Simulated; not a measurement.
# CeSiO4: the cost of one run

Computed with an electronic-structure code (DFT PBE+U (U_eff = 5 eV on Ce 4f), scalar-relativistic, plane waves, PAW, unless a step's input says otherwise).


### Step 1. The starting structure

It takes space group I4_1/a (No. 88, tetragonal). Conventional cell: a = 4.930 Å, b = 4.930 Å, c = 11.390 Å, α = 90.00°, β = 90.00°, γ = 90.00°. Ce (site symmetry -4) is surrounded by 4 O at 2.08 Å. Around Si (site symmetry -4) lie 4 O at 1.59 Å. O (site symmetry 1) has 1 Si at 1.59 Å and 1 Ce at 2.08 Å as nearest neighbours.

Coordinates:

```
Ce Si O
1.0
    -2.46500    2.46500    5.69500
     2.46500   -2.46500    5.69500
     2.46500    2.46500   -5.69500
Ce Si O
2 2 8
Direct
  0.75000 0.25000 0.50000
  0.00000 0.00000 0.00000
  0.25000 0.75000 0.50000
  0.50000 0.50000 0.00000
  0.03040 0.45360 0.07400
  0.20360 0.62960 0.92320
  0.37960 0.95640 0.92600
  0.70640 0.28040 0.07680
  0.71960 0.79640 0.42600
  0.54640 0.62040 0.57680
  0.37040 0.29360 0.57400
  0.04360 0.96960 0.42320
```

### Step 2. Relaxing cell and atoms

input.yaml reads:

```yaml
crystal:
  lattice:
    - [-2.465, 2.465, 5.695]
    - [2.465, -2.465, 5.695]
    - [2.465, 2.465, -5.695]
  atoms:
    - { symbol: Ce, position: [0.75, 0.25, 0.5] }
    - { symbol: Ce, position: [0.0, 0.0, 0.0] }
    - { symbol: Si, position: [0.25, 0.75, 0.5] }
    - { symbol: Si, position: [0.5, 0.5, 0.0] }
    - { symbol: O, position: [0.0304, 0.4536, 0.074] }
    - { symbol: O, position: [0.2036, 0.6296, 0.9232] }
    - { symbol: O, position: [0.3796, 0.9564, 0.926] }
    - { symbol: O, position: [0.7064, 0.2804, 0.0768] }
    - { symbol: O, position: [0.7196, 0.7964, 0.426] }
    - { symbol: O, position: [0.5464, 0.6204, 0.5768] }
    - { symbol: O, position: [0.3704, 0.2936, 0.574] }
    - { symbol: O, position: [0.0436, 0.9696, 0.4232] }
basis:
  ecutwfc: 300
  ecutrho_ratio: 4
kpoints:
  mp_grid: { grid: [6, 6, 6] }
hamiltonian:
  xc: pbe
  hubbard: { sites: [{ species: Ce, l: f, u_eff: 5.0 }] }
scf:
  occupations: { method: gaussian, width: 0.05 }
output:
  forces: true
  stress: true
  eigenvalues: true
  populations: true
relax:
  f_tol: 0.01
  max_steps: 60
  cell: { stress_tol: 0.04 }
```

The run is started by

```sh
$ dft run input.yaml --threads 2 --pin off --max-ram 5120MiB --backend cpu --events-out ev --progress --plain --runs-dir out
```

**Question.** How long does this run take on 2 threads of Intel Xeon Platinum 8259CL at 2.50GHz (Skylake/Cascade Lake), shared host, and how much memory does it need?

About 2.3 min, with a peak of 0.72 GiB.
